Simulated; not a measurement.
# Ta2NiO6: the cost of one run

Program: an electronic-structure code. Level of theory: DFT PBE, scalar-relativistic, plane waves, PAW. These are calculated values, not measurements.

### Step 1. The structure to begin with

The structure is tetragonal, space group P4_2/mnm (No. 136). Conventional cell: a = 4.782 Å, b = 4.782 Å, c = 9.108 Å, α = 90.00°, β = 90.00°, γ = 90.00°. Around Ta (site symmetry 2mm) lie 6 O at 1.98 to 2.01 Å. Ni (site symmetry mmm) has 6 O at 2.10 Å as nearest neighbours. Around O (site symmetry m2m) lie 2 Ta at 2.01 Å and 1 Ni at 2.10 Å. O (site symmetry m) is surrounded by 2 Ta at 1.98 to 2.01 Å and 1 Ni at 2.10 Å.

Structure file:

```cif
data_structure
_symmetry_space_group_name_H-M 'P 1'
_symmetry_Int_Tables_number 1
_cell_length_a 4.7825
_cell_length_b 4.7825
_cell_length_c 9.1075
_cell_angle_alpha 90.000
_cell_angle_beta 90.000
_cell_angle_gamma 90.000
_cell_volume 208.31
loop_
_atom_site_label
_atom_site_type_symbol
_atom_site_fract_x
_atom_site_fract_y
_atom_site_fract_z
_atom_site_occupancy
Ta1 Ta 0.00000 0.00000 0.33061 1
Ta2 Ta 0.50000 0.50000 0.83061 1
Ta3 Ta 0.50000 0.50000 0.16939 1
Ta4 Ta 0.00000 0.00000 0.66939 1
Ni1 Ni 0.00000 0.00000 0.00000 1
Ni2 Ni 0.50000 0.50000 0.50000 1
O1 O 0.30990 0.30990 0.00000 1
O2 O 0.19010 0.80990 0.50000 1
O3 O 0.69010 0.69010 0.00000 1
O4 O 0.80990 0.19010 0.50000 1
O5 O 0.29677 0.29677 0.32604 1
O6 O 0.20323 0.79677 0.82604 1
O7 O 0.70323 0.70323 0.32604 1
O8 O 0.79677 0.20323 0.82604 1
O9 O 0.79677 0.20323 0.17396 1
O10 O 0.70323 0.70323 0.67396 1
O11 O 0.20323 0.79677 0.17396 1
O12 O 0.29677 0.29677 0.67396 1
```

This cell comes from an earlier session at PBE: 11.573 Å³/atom at 0.01 GPa, on a 6×6×4 mesh.

### Step 2. Antiferromagnetic, in the primitive chemical cell

Input file input.yaml:

```yaml
crystal:
  lattice:
    - [4.7824854277, 0.0, 0.0]
    - [0.0, 4.7824854277, 0.0]
    - [0.0, 0.0, 9.1075380935]
  atoms:
    - { symbol: Ta, position: [0.0, 0.0, 0.3306090719] }
    - { symbol: Ta, position: [0.5, 0.5, 0.8306090719] }
    - { symbol: Ta, position: [0.5, 0.5, 0.1693909281] }
    - { symbol: Ta, position: [0.0, 0.0, 0.6693909281] }
    - { symbol: Ni, position: [0.0, 0.0, 0.0], spin: 2.0 }
    - { symbol: Ni, position: [0.5, 0.5, 0.5], spin: -2.0 }
    - { symbol: O, position: [0.3098972807, 0.3098972807, 0.0] }
    - { symbol: O, position: [0.1901027193, 0.8098972807, 0.5] }
    - { symbol: O, position: [0.6901027193, 0.6901027193, 0.0] }
    - { symbol: O, position: [0.8098972807, 0.1901027193, 0.5] }
    - { symbol: O, position: [0.2967722983, 0.2967722983, 0.3260393139] }
    - { symbol: O, position: [0.2032277017, 0.7967722983, 0.8260393139] }
    - { symbol: O, position: [0.7032277017, 0.7032277017, 0.3260393139] }
    - { symbol: O, position: [0.7967722983, 0.2032277017, 0.8260393139] }
    - { symbol: O, position: [0.7967722983, 0.2032277017, 0.1739606861] }
    - { symbol: O, position: [0.7032277017, 0.7032277017, 0.6739606861] }
    - { symbol: O, position: [0.2032277017, 0.7967722983, 0.1739606861] }
    - { symbol: O, position: [0.2967722983, 0.2967722983, 0.6739606861] }
basis:
  ecutwfc: 420
  ecutrho_ratio: 4
kpoints:
  mp_grid: { grid: [6, 6, 4] }
hamiltonian:
  xc: pbe
scf:
  occupations: { method: gaussian, width: 0.05 }
  lower_state_search: "off"
output:
  forces: true
  stress: true
  eigenvalues: true
  populations: true
magnetization:
  spin_polarized: true
```

Command:

```console
$ dft run input.yaml --threads 4 --pin off --max-ram 10240MiB --backend cpu --events-out ev --progress --plain --runs-dir out
```

What time and memory should one allow on 4 threads of Arm Neoverse V2, shared host?

About 38 s, with a peak of 1.5 GiB.
